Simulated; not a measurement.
# Li4As3: what a guessed cell relaxes into, part 2 of 3

Aim: relax a trial structure of Li4As3 and see where it ends.

DFT PBE, scalar-relativistic, plane waves, PAW. The steps go on from the part before.

## Step 3: Rough relaxation on the coarse mesh

Input file input.yaml:

```yaml
crystal:
  lattice:
    - [5.03294063, 0.0, 0.0]
    - [0.0, 5.03294063, 0.0]
    - [0.0, 0.0, 5.5199805]
  atoms:
    - { symbol: Li, position: [0.75893615, 0.75893615, 0.0] }
    - { symbol: Li, position: [0.24106385, 0.24106385, 0.0] }
    - { symbol: Li, position: [0.24106385, 0.75893615, 0.0] }
    - { symbol: Li, position: [0.75893615, 0.24106385, 0.0] }
    - { symbol: As, position: [0.5, 0.5, 0.18917689] }
    - { symbol: As, position: [0.5, 0.5, 0.81082311] }
    - { symbol: As, position: [0.5, 0.5, 0.5] }
basis:
  ecutwfc: 420
kpoints:
  mp_grid: { grid: [4, 4, 4] }
hamiltonian:
  xc: pbe
scf:
  occupations: { method: gaussian, width: 0.1 }
  lower_state_search: "off"
output:
  forces: true
  stress: true
  eigenvalues: true
relax:
  adjacent_minimum: "off"
  f_tol: 0.04
  max_steps: 70
  cell: { stress_tol: 0.4 }
```

Started as:

```sh
$ dft run input.yaml --threads 1 --pin off --max-ram 2048MiB --backend cpu --events-out ev --progress --plain --runs-dir out
```

The program printed:

```text
Warning: RAYON_NUM_THREADS=1 ignored (pool sized by the plan → 1); use --threads N
Engine: dft, aarch64-unknown-linux-gnu
Pseudopotentials: kind: paw
Pseudopotential: Li, paw, valence charge 3, recommended cutoff 420 eV (normal), Li.paw
Pseudopotential: As, paw, valence charge 15, recommended cutoff 420 eV (normal), As.paw
Functional definition: PBE
  parameter kappa = 0.804
  parameter beta = 0.06672455060314922
  exchange = pbe_x(kappa = kappa, mu = beta*pi^2/3)
  correlation = pbe_c(beta = beta)
Crystal: 7 atoms, lattice volume = 139.824 Å³
Basis set: ecut = 420 eV, 2711 PW (Γ), exchange–correlation on 72×72×80 points (8 copies of the dense FFT grid, shifted against one another)
Bands: 36, of which v1, the nominal top of the filled ones, is band 29 counted from 1 (28 counted from 0)
Symmetry: 16 space group operations
Space group: P4/mmm (ITA 123), of the structure as read, at distance tolerance 5.2e-5 Å
k-points: 18 of 64
Non-local potential: Li, projectors of the file, l = 0: 3, l = 1: 2, l = 2: 1
Non-local potential: As, projectors of the file, l = 0: 2, l = 1: 2, l = 2: 3, l = 3: 1
PAW form: soft (Blöchl's): semilocal exchange-correlation on the pseudo side does not see the compensation charge
PAW one-centre angular grid: Li, 110 points (default); XC on 64 Gauss nodes
PAW one-centre angular grid: As, 590 points (default); XC on 64 Gauss nodes
Initial density: superposition of atomic densities (neutral atoms: chi_scale 0, normalization atom), corrected by the library's trained network
Initial wavefunctions: pseudopotential atomic-orbital guess
Functional: x = pbe(κ = 0.804, μ = 0.2195149727645171), c = pbe(β = 0.06672455060314922)
SCF iter   1: F=—  HF=-15368.640364 eV  |F-HF|=—  |Δ(HF+E_count)|=         —  Δρ=7.73e-3  dr2=3.35e-1  ethr=1.77e-3  ⟨swp⟩=8.4  Hψ=3233  notcnv=0  defer=2
preconditioner: auto → LDOS  [metal: Δε(μ)=0.053 eV  Ē_g=7.717 eV  σ=0.100 eV  W_gap=0.29  n_scr=28 (ndim 8)  ℏωp=12.4 eV  f_vac=0.190  D(μ)=3.55/eV (n_scr^D=26)  β→1.0]
SCF iter   2: F=—  HF=-15368.608281 eV  |F-HF|=—  |Δ(HF+E_count)|=   3.21e-2  Δρ=6.61e-3  dr2=1.72e-1  ethr=5.87e-4  ⟨swp⟩=3.0  Hψ=1133  notcnv=0  defer=33
SCF iter   3: F=—  HF=-15368.567128 eV  |F-HF|=—  |Δ(HF+E_count)|=   4.12e-2  Δρ=1.45e-3  dr2=9.34e-3  ethr=3.02e-4  ⟨swp⟩=3.0  Hψ=903  notcnv=0  defer=33
SCF iter   4: F=—  HF=-15368.566868 eV  |F-HF|=—  |Δ(HF+E_count)|=   2.61e-4  Δρ=7.57e-4  dr2=1.17e-3  ethr=1.64e-5  ⟨swp⟩=2.0  Hψ=1193  notcnv=0  defer=33
SCF iter   5: F=—  HF=-15368.566249 eV  |F-HF|=—  |Δ(HF+E_count)|=   6.19e-4  Δρ=3.82e-4  dr2=2.25e-4  ethr=2.05e-6  ⟨swp⟩=2.0  Hψ=1070  notcnv=0  defer=33
SCF iter   6: F=—  HF=-15368.566411 eV  |F-HF|=—  |Δ(HF+E_count)|=   1.63e-4  Δρ=1.26e-4  dr2=3.15e-5  ethr=3.95e-7  ⟨swp⟩=2.0  Hψ=779  notcnv=0  defer=33
SCF iter   7: F=—  HF=-15368.566430 eV  |F-HF|=—  |Δ(HF+E_count)|=   1.84e-5  Δρ=5.54e-5  dr2=5.07e-6  ethr=5.53e-8  ⟨swp⟩=2.0  Hψ=1052  notcnv=0  defer=33
SCF iter   8: F=—  HF=-15368.566432 eV  |F-HF|=—  |Δ(HF+E_count)|=   2.65e-6  Δρ=2.08e-5  dr2=5.35e-7  ethr=8.90e-9  ⟨swp⟩=2.0  Hψ=1055  notcnv=0  defer=33
SCF iter   9: F=-15368.566433 eV  HF=-15368.566433 eV  |F-HF|=4.99e-8  |Δ(HF+E_count)|=   5.36e-7  Δρ=8.62e-6  dr2=9.41e-8  ethr=1.75e-10  ⟨swp⟩=10.8  Hψ=3337  notcnv=0
SCF 1 converged in 9 iterations: F = -15368.566433 eV  dr2 = 9.41e-8
relax step   1: F+E_penalty+E_count = -15368.56643297 eV  Δ(F+E_penalty+E_count) = +0.000e0 eV  max|allowed force component| = 1.615e1 eV/Å  Δτ_max = 0.0000 Å  P = +58.578 GPa  Ω = 139.824 Å³  (9 SCF iters, dr2 threshold 1.00e-7 eV, accepted)
Crystal: 7 atoms, lattice volume = 148.836 Å³
Basis set: ecut = 420 eV, 2895 PW (Γ), exchange–correlation on 72×72×80 points (8 copies of the dense FFT grid, shifted against one another)
Initial density: handed on by an earlier stage of this run
Initial wavefunctions: those handed on with the density
iter 1 solved again at ethr=6.97e-4 eV; its pass at ethr=3.10e-3 eV (dr2=3.97e-1 eV) is discarded
SCF iter   1: F=—  HF=-15375.318392 eV  |F-HF|=—  |Δ(HF+E_count)|=         —  Δρ=1.23e-2  dr2=4.00e-1  ethr=6.97e-4  ⟨swp⟩=1.1  Hψ=3393  notcnv=0
preconditioner: auto → LDOS  [metal: Δε(μ)=0.029 eV  Ē_g=7.356 eV  σ=0.100 eV  W_gap=0.16  n_scr=28 (ndim 8)  ℏωp=12.0 eV  f_vac=0.218  D(μ)=4.31/eV (n_scr^D=28)  β→1.0]
SCF iter   2: F=—  HF=-15375.233376 eV  |F-HF|=—  |Δ(HF+E_count)|=   8.50e-2  Δρ=5.75e-3  dr2=7.91e-2  ethr=6.97e-4  ⟨swp⟩=3.2  Hψ=1247  notcnv=0
SCF iter   3: F=—  HF=-15375.232644 eV  |F-HF|=—  |Δ(HF+E_count)|=   7.32e-4  Δρ=1.70e-3  dr2=8.46e-3  ethr=1.39e-4  ⟨swp⟩=2.0  Hψ=1330  notcnv=0  defer=38
SCF iter   4: F=—  HF=-15375.232601 eV  |F-HF|=—  |Δ(HF+E_count)|=   4.25e-5  Δρ=7.84e-4  dr2=1.48e-3  ethr=1.48e-5  ⟨swp⟩=2.0  Hψ=1052  notcnv=0  defer=38
SCF iter   5: F=—  HF=-15375.232661 eV  |F-HF|=—  |Δ(HF+E_count)|=   5.99e-5  Δρ=4.01e-4  dr2=3.16e-4  ethr=2.59e-6  ⟨swp⟩=2.0  Hψ=1053  notcnv=0  defer=38
SCF iter   6: F=—  HF=-15375.232973 eV  |F-HF|=—  |Δ(HF+E_count)|=   3.12e-4  Δρ=1.63e-4  dr2=6.53e-5  ethr=5.55e-7  ⟨swp⟩=2.0  Hψ=1058  notcnv=0  defer=38
SCF iter   7: F=—  HF=-15375.232986 eV  |F-HF|=—  |Δ(HF+E_count)|=   1.27e-5  Δρ=6.41e-5  dr2=7.58e-6  ethr=1.14e-7  ⟨swp⟩=2.0  Hψ=1057  notcnv=0  defer=38
SCF iter   8: F=-15375.232992 eV  HF=-15375.232991 eV  |F-HF|=3.38e-7  |Δ(HF+E_count)|=   5.46e-6  Δρ=2.19e-5  dr2=6.62e-7  ethr=1.23e-9  ⟨swp⟩=8.2  Hψ=3407  notcnv=0
SCF 2 converged in 8 iterations: F = -15375.232992 eV  dr2 = 6.62e-7
relax step   2: F+E_penalty+E_count = -15375.23299180 eV  Δ(F+E_penalty+E_count) = -6.667e0 eV  max|allowed force component| = 1.773e0 eV/Å  Δτ_max = 0.0819 Å  P = +38.633 GPa  Ω = 148.836 Å³  energy of the carried Pulay correction = -1.156e-3 eV  (8 SCF iters, dr2 threshold 7.00e-7 eV, accepted)
Crystal: 7 atoms, lattice volume = 160.086 Å³
Basis set: ecut = 420 eV, 3101 PW (Γ), exchange–correlation on 72×72×80 points (8 copies of the dense FFT grid, shifted against one another)
iter 1 solved again at ethr=7.22e-4 eV; its pass at ethr=3.10e-3 eV (dr2=4.11e-1 eV) is discarded
SCF iter   1: F=—  HF=-15379.120347 eV  |F-HF|=—  |Δ(HF+E_count)|=         —  Δρ=7.42e-3  dr2=4.14e-1  ethr=7.22e-4  ⟨swp⟩=1.0  Hψ=3625  notcnv=0
preconditioner: auto → LDOS  [metal: Δε(μ)=0.043 eV  Ē_g=7.595 eV  σ=0.100 eV  W_gap=0.24  n_scr=28 (ndim 8)  ℏωp=11.9 eV  f_vac=0.227  D(μ)=2.67/eV (n_scr^D=18)  β→1.0]
SCF iter   2: F=—  HF=-15379.222103 eV  |F-HF|=—  |Δ(HF+E_count)|=   1.02e-1  Δρ=1.25e-2  dr2=9.70e-1  ethr=7.22e-4  ⟨swp⟩=5.0  Hψ=1571  notcnv=0  defer=3  recentre
SCF iter   3: F=—  HF=-15379.020380 eV  |F-HF|=—  |Δ(HF+E_count)|=   2.02e-1  Δρ=2.30e-3  dr2=2.24e-2  ethr=7.22e-4  ⟨swp⟩=3.2  Hψ=1157  notcnv=0  defer=40
SCF iter   4: F=—  HF=-15379.019506 eV  |F-HF|=—  |Δ(HF+E_count)|=   8.73e-4  Δρ=1.11e-3  dr2=2.75e-3  ethr=3.93e-5  ⟨swp⟩=2.0  Hψ=1063  notcnv=0  defer=40
SCF iter   5: F=—  HF=-15379.019457 eV  |F-HF|=—  |Δ(HF+E_count)|=   4.97e-5  Δρ=6.29e-4  dr2=6.05e-4  ethr=4.82e-6  ⟨swp⟩=2.0  Hψ=1056  notcnv=0  defer=40
SCF iter   6: F=—  HF=-15379.020126 eV  |F-HF|=—  |Δ(HF+E_count)|=   6.70e-4  Δρ=3.09e-4  dr2=1.22e-4  ethr=1.06e-6  ⟨swp⟩=2.0  Hψ=1089  notcnv=0  defer=40
SCF iter   7: F=—  HF=-15379.020254 eV  |F-HF|=—  |Δ(HF+E_count)|=   1.28e-4  Δρ=1.37e-4  dr2=1.73e-5  ethr=2.15e-7  ⟨swp⟩=2.0  Hψ=1061  notcnv=0  defer=40
SCF iter   8: F=—  HF=-15379.020284 eV  |F-HF|=—  |Δ(HF+E_count)|=   3.02e-5  Δρ=5.14e-5  dr2=2.86e-6  ethr=3.03e-8  ⟨swp⟩=2.0  Hψ=1051  notcnv=0  defer=40
SCF iter   9: F=-15379.020287 eV  HF=-15379.020287 eV  |F-HF|=5.82e-7  |Δ(HF+E_count)|=   2.14e-6  Δρ=2.36e-5  dr2=6.36e-7  ethr=1.23e-9  ⟨swp⟩=11.4  Hψ=3552  notcnv=0
SCF 3 converged in 9 iterations: F = -15379.020287 eV  dr2 = 6.36e-7
relax step   3: F+E_penalty+E_count = -15379.02028710 eV  Δ(F+E_penalty+E_count) = -3.787e0 eV  max|allowed force component| = 1.516e0 eV/Å  Δτ_max = 0.0408 Å  P = +27.030 GPa  Ω = 160.086 Å³  energy of the carried Pulay correction = -2.503e-3 eV  (9 SCF iters, dr2 threshold 7.00e-7 eV, accepted)
[... from here on, the SCF cycles and remarks between the steps are left out ...]
relax step   4: F+E_penalty+E_count = -15381.51072112 eV  Δ(F+E_penalty+E_count) = -2.490e0 eV  max|allowed force component| = 5.661e-1 eV/Å  Δτ_max = 0.0231 Å  P = +17.792 GPa  Ω = 171.425 Å³  energy of the carried Pulay correction = -3.762e-3 eV  (8 SCF iters, dr2 threshold 7.00e-7 eV, accepted)
relax step   5: F+E_penalty+E_count = -15383.17767746 eV  Δ(F+E_penalty+E_count) = -1.667e0 eV  max|allowed force component| = 1.764e-1 eV/Å  Δτ_max = 0.0182 Å  P = +11.198 GPa  Ω = 186.136 Å³  energy of the carried Pulay correction = -5.268e-3 eV  (10 SCF iters, dr2 threshold 7.00e-7 eV, accepted)
relax step   6: F+E_penalty+E_count = -15384.35830543 eV  Δ(F+E_penalty+E_count) = -1.181e0 eV  max|allowed force component| = 2.643e-1 eV/Å  Δτ_max = 0.0701 Å  P = +6.175 GPa  Ω = 211.917 Å³  energy of the carried Pulay correction = -7.609e-3 eV  (12 SCF iters, dr2 threshold 7.00e-7 eV, accepted)
relax step   7: F+E_penalty+E_count = -15384.90891837 eV  Δ(F+E_penalty+E_count) = -5.506e-1 eV  max|allowed force component| = 6.151e-2 eV/Å  Δτ_max = 0.0070 Å  P = +1.796 GPa  Ω = 229.940 Å³  energy of the carried Pulay correction = -9.059e-3 eV  (11 SCF iters, dr2 threshold 7.00e-7 eV, accepted)
relax step   8: F+E_penalty+E_count = -15384.96140759 eV  Δ(F+E_penalty+E_count) = -5.249e-2 eV  max|allowed force component| = 5.804e-2 eV/Å  Δτ_max = 0.0055 Å  P = -0.032 GPa  Ω = 239.929 Å³  energy of the carried Pulay correction = -9.805e-3 eV  (10 SCF iters, dr2 threshold 7.00e-7 eV, accepted)
relax step   9: F+E_penalty+E_count = -15384.96188749 eV  Δ(F+E_penalty+E_count) = -4.799e-4 eV  max|allowed force component| = 3.366e-2 eV/Å  Δτ_max = 0.0031 Å  P = +0.003 GPa  Ω = 239.862 Å³  energy of the carried Pulay correction = -9.800e-3 eV  (7 SCF iters, dr2 threshold 2.11e-7 eV, accepted)
relax step  10: F+E_penalty+E_count = -15385.41332262 eV  Δ(F+E_penalty+E_count) = -4.514e-1 eV  max|allowed force component| = 1.143e-1 eV/Å  Δτ_max = 0.0000 Å  P = +2.473 GPa  Ω = 239.862 Å³  stress off target by 4.19e0 GPa  SCF on the basis re-selected at this cell (its energy is not comparable with the rows above)  (8 SCF iters)
relax step  11: F+E_penalty+E_count = -15385.58831636 eV  Δ(F+E_penalty+E_count) = -1.750e-1 eV  max|allowed force component| = 1.078e-1 eV/Å  Δτ_max = 0.0223 Å  P = +1.124 GPa  Ω = 256.493 Å³  energy of the carried Pulay correction = -9.215e-4 eV  (11 SCF iters, dr2 threshold 7.00e-7 eV, accepted)
relax step  12: F+E_penalty+E_count = -15385.67065699 eV  Δ(F+E_penalty+E_count) = -8.234e-2 eV  max|allowed force component| = 2.288e-2 eV/Å  Δτ_max = 0.0612 Å  P = +0.038 GPa  Ω = 283.021 Å³  energy of the carried Pulay correction = -3.181e-3 eV  (9 SCF iters, dr2 threshold 7.00e-7 eV, accepted)
Basis set: ecut = 420 eV, 5493 PW (Γ), exchange–correlation on 90×90×108 points (8 copies of the dense FFT grid, shifted against one another)
iter 1 solved again at ethr=2.06e-7 eV; its pass at ethr=3.10e-3 eV (dr2=1.17e-4 eV) is discarded
SCF iter   1: F=—  HF=-15385.665479 eV  |F-HF|=—  |Δ(HF+E_count)|=         —  Δρ=2.48e-4  dr2=2.63e-5  ethr=2.06e-7  ⟨swp⟩=3.0  Hψ=4255  notcnv=0
preconditioner: auto → LDOS  [metal: Δε(μ)=0.011 eV  Ē_g=5.367 eV  σ=0.100 eV  W_gap=0.06  n_scr=40 (ndim 8)  ℏωp=8.7 eV  f_vac=0.324  D(μ)=4.86/eV (n_scr^D=28)  β→1.0]
SCF iter   2: F=—  HF=-15385.674043 eV  |F-HF|=—  |Δ(HF+E_count)|=   8.56e-3  Δρ=3.01e-5  dr2=1.24e-5  ethr=4.61e-8  ⟨swp⟩=3.4  Hψ=1366  notcnv=0
SCF iter   3: F=—  HF=-15385.674001 eV  |F-HF|=—  |Δ(HF+E_count)|=   4.17e-5  Δρ=1.90e-5  dr2=2.34e-6  ethr=2.17e-8  ⟨swp⟩=2.7  Hψ=958  notcnv=0
SCF iter   4: F=—  HF=-15385.674053 eV  |F-HF|=—  |Δ(HF+E_count)|=   5.15e-5  Δρ=9.21e-6  dr2=9.48e-7  ethr=4.11e-9  ⟨swp⟩=2.0  Hψ=991  notcnv=0
SCF iter   5: F=—  HF=-15385.674056 eV  |F-HF|=—  |Δ(HF+E_count)|=   2.84e-6  Δρ=2.80e-6  dr2=4.93e-8  ethr=1.66e-9  ⟨swp⟩=2.0  Hψ=1006  notcnv=0
SCF iter   6: F=—  HF=-15385.674056 eV  |F-HF|=—  |Δ(HF+E_count)|=   4.13e-8  Δρ=1.60e-6  dr2=2.34e-8  ethr=8.65e-11  ⟨swp⟩=2.0  Hψ=1098  notcnv=0
SCF iter   7: F=-15385.674056 eV  HF=-15385.674056 eV  |F-HF|=3.54e-9  |Δ(HF+E_count)|=   9.22e-9  Δρ=7.54e-7  dr2=2.37e-9  ethr=7.86e-12  ⟨swp⟩=3.8  Hψ=2816  notcnv=0
the search or the solves at the SCF's close seem to have found levels that the self-consistency loop had missed (the run counts 1). By its estimate they hold under 1e-12 electrons; where the run keeps them, the occupations were computed again with them
SCF 13 converged in 7 iterations: F = -15385.674056 eV  dr2 = 2.37e-9
relax step  13: F+E_penalty+E_count = -15385.67405556 eV  Δ(F+E_penalty+E_count) = -3.399e-3 eV  max|allowed force component| = 2.294e-2 eV/Å  Δτ_max = 0.0000 Å  P = +0.051 GPa  Ω = 283.021 Å³  stress off target by 1.70e-1 GPa  SCF on the basis re-selected at this cell (its energy is not comparable with the rows above)  (7 SCF iters)
basis re-selected at this cell: Δ(F+E_penalty+E_count) = -3.399e-3 eV, ΔP = +0.013 GPa vs the last step (what re-selecting the basis moved, of the pressure what is left beyond the Pulay correction that the steps carried, after the strain that the cell walked since its last selection, with what the two solves' SCF thresholds leave and, on support functions, any second-order correction that the steps lacked; it is no measure of the basis error at this ecutwfc). The dense FFT grid was sized anew with the basis: this SCF ran on 45×45×54 points, the steps before it on 40×40×50, so part of this shift can come from that change (see relax.cell in the input reference). This SCF's stress stands 1.70e-1 GPa from its target on what of the cell is left free (relax.cell.stress_tol is 4.00e-1 GPa) and its largest allowed force component is 2.29e-2 eV/Å (relax.f_tol is 4.00e-2 eV/Å): within both
SCF converged after 7 iterations
Free energy (F): -15385.674056 eV
Harris-Foulkes:  -15385.674056 eV  (|F-HF|=3.54e-9)
Internal energy: -15385.649696 eV  (E = F + TS)
E sigma→0 (E₀):  -15385.661876 eV
Entropy (-TS):   -0.024360 eV (-3.480 meV/atom)
Fermi energy:    0.717148 eV
--- Per-component energies (eV) ---
  E_band       = -1491.801492
  E_kinetic    = 391.075197
  E_local      = -10647.166395  (includes V_loc(G=0)·N_el)
  E_nonlocal   = -2145.141463
  E_hartree    = 5274.264315
  E_xc         = -275.793155
  E_vxc        = -286.417743  (∫ρ·V_xc dr)
  E_paw        = -5588.392971  (= ΣΔE_a)
  E_vpaw       = 647.322089  (= ΣTr[D̂ρ^β])
  E_aug_tail   = 0.000079  (compensation charges beyond the density's cutoff)
  E_ewald      = -2394.495302
  E_smearing   = -0.024360  (= −TS)
  E_closure    = 0.000000  (closes the sum)
  Σ components = -15385.674056   (vs F -15385.674056, Δ=0.00e0)
--- Forces (eV/Å), atoms counted from 1 ---
  atom   1  Li     0.02294292     0.02294292     0.00000000
  atom   2  Li    -0.02294292    -0.02294292    -0.00000000
  atom   3  Li    -0.02294292     0.02294292    -0.00000000
  atom   4  Li     0.02294292    -0.02294292     0.00000000
  atom   5  As     0.00000000     0.00000000    -0.00023209
  atom   6  As    -0.00000000     0.00000000     0.00023209
  atom   7  As     0.00000000     0.00000000     0.00000000
  max |Σ_I F_I| component: 3.47e-18 eV/Å
--- Stress (GPa, compression-positive) ---
        0.161118       0.000000      -0.000000
        0.000000       0.161118      -0.000000
       -0.000000      -0.000000      -0.169738
  P = ⅓ Tr σ = 0.0508 GPa (0.508 kbar)
--- Band table (eV; the first three rows and the last of 18) ---
  k-point 0: bands = ["-46.3363", "-46.3304", "-46.3304", "-46.3247", "-35.1500", "-35.0806", "-35.0806", "-35.0485", "-35.0485", "-34.7403", "-34.7340", "-34.7145", "-34.7145", "-34.6975", "-34.6975", "-34.6160", "-34.6149", "-34.6115", "-34.6102", "-11.7376", "-9.4549", "-8.7682", "-2.2223", "-2.2223", "-1.3402", "-0.2591", "-0.2234", "-0.2234", "-0.0996", "0.5486", "0.5486", "1.2904", "3.0796", "4.0329", "4.0329", "4.1483"]
  k-point 1: bands = ["-46.3363", "-46.3304", "-46.3304", "-46.3247", "-35.1485", "-35.0807", "-35.0807", "-35.0485", "-35.0485", "-34.7635", "-34.7127", "-34.7127", "-34.7123", "-34.6992", "-34.6992", "-34.6160", "-34.6148", "-34.6115", "-34.6102", "-11.5925", "-10.2482", "-7.7169", "-3.1799", "-2.0774", "-2.0774", "-0.8659", "-0.8659", "-0.0723", "1.2574", "1.2574", "1.3057", "1.8380", "2.8194", "4.0393", "4.0393", "4.4466"]
  k-point 2: bands = ["-46.3363", "-46.3304", "-46.3304", "-46.3247", "-35.1469", "-35.0807", "-35.0807", "-35.0485", "-35.0485", "-34.7748", "-34.7103", "-34.7103", "-34.7025", "-34.7016", "-34.7016", "-34.6161", "-34.6148", "-34.6115", "-34.6102", "-11.3081", "-10.8350", "-6.7460", "-4.4767", "-1.7718", "-1.7718", "-1.4308", "-1.4308", "-0.0409", "1.3213", "1.7731", "1.7731", "2.3459", "4.0375", "4.0375", "4.4367", "4.5399"]
  k-point 17: bands = ["-46.3312", "-46.3304", "-46.3304", "-46.3297", "-35.1469", "-35.0807", "-35.0807", "-35.0485", "-35.0485", "-34.7748", "-34.7103", "-34.7103", "-34.7025", "-34.7016", "-34.7016", "-34.6161", "-34.6148", "-34.6115", "-34.6102", "-11.3004", "-10.8224", "-6.7327", "-4.4634", "-2.1458", "-2.1458", "-1.6017", "-1.6017", "0.7155", "1.6284", "1.6284", "2.6350", "2.6350", "3.2441", "4.1906", "5.3103", "5.5231"]
--- Relaxed structure (11 steps of the walk, 11 accepted, 2 SCFs on fresh bases) ---
  F+E_penalty+E_count = -15385.67405556 eV   max|allowed force component| = 2.294e-2 eV/Å   (the final SCF, on the basis selected at the relaxed cell)
  cell:  # Å, volume = 283.0209 Å³
    - [6.14844349355839, 7.470136968889062e-33, 0.0]
    - [7.470136968889062e-33, 6.14844349355839, 0.0]
    - [0.0, 0.0, 7.486661529146596]
  atoms:
    - { symbol: Li, position: [0.7541367600052877, 0.7541367600052877, -3.5073951946203973e-22] }
    - { symbol: Li, position: [0.24586323999471243, 0.24586323999471243, -3.5073951946203973e-22] }
    - { symbol: Li, position: [0.24586323999471243, 0.7541367600052877, -3.5073951946203973e-22] }
    - { symbol: Li, position: [0.7541367600052877, 0.24586323999471243, -3.5073951946203973e-22] }
    - { symbol: As, position: [0.5, 0.5, 0.18413125165051716] }
    - { symbol: As, position: [0.5, 0.5, 0.815868748349483] }
    - { symbol: As, position: [0.5, 0.5, 0.5000000000000001] }
```

Run time: 3.4 min. Hardware: 1 thread of Arm Neoverse N1, shared host; peak memory 0.53 GiB.

The steps of the relaxation:

| step | E - E(step 1) (eV/cell) | largest force component (eV/Å) | pressure (GPa) | volume (Å³) |
| --- | --- | --- | --- | --- |
| 1 | 0.0000 | 16.1501 | 58.58 | 139.82 |
| 2 | -6.6666 | 1.7729 | 38.63 | 148.84 |
| 3 | -10.4539 | 1.5159 | 27.03 | 160.09 |
| 4 | -12.9443 | 0.5661 | 17.79 | 171.43 |
| 5 | -14.6112 | 0.1764 | 11.20 | 186.14 |
| 6 | -15.7919 | 0.2643 | 6.17 | 211.92 |
| 7 | -16.3425 | 0.0615 | 1.80 | 229.94 |
| 8 | -16.3950 | 0.0580 | -0.03 | 239.93 |
| 9 | -16.3955 | 0.0337 | 0.00 | 239.86 |
| 10 | -16.8469 | 0.1143 | 2.47 | 239.86 |
| 11 | -17.0219 | 0.1078 | 1.12 | 256.49 |
| 12 | -17.1042 | 0.0229 | 0.04 | 283.02 |
| 13 | -17.1076 | 0.0229 | 0.05 | 283.02 |

Step 1 is the start. Steps 10, 13 each repeat the geometry before them on a plane-wave basis chosen anew, so the energy can jump there without any move.

|  | before | after | change |
| --- | --- | --- | --- |
| a (Å) | 5.033 | 6.148 | +22.2 % |
| b (Å) | 5.033 | 6.148 | +22.2 % |
| c (Å) | 5.520 | 7.487 | +35.6 % |
| volume (Å³/atom) | 19.97 | 40.43 | +102.4 % |
| shortest distance (Å) | 1.716 | 2.365 | +37.8 % |
| space group (0.01 Å) | P4/mmm | P4/mmm | same |

Forces and stress were held to the start's 16 operations: a distortion of lower symmetry was not tested.

(Continued in part 3 of 3.)
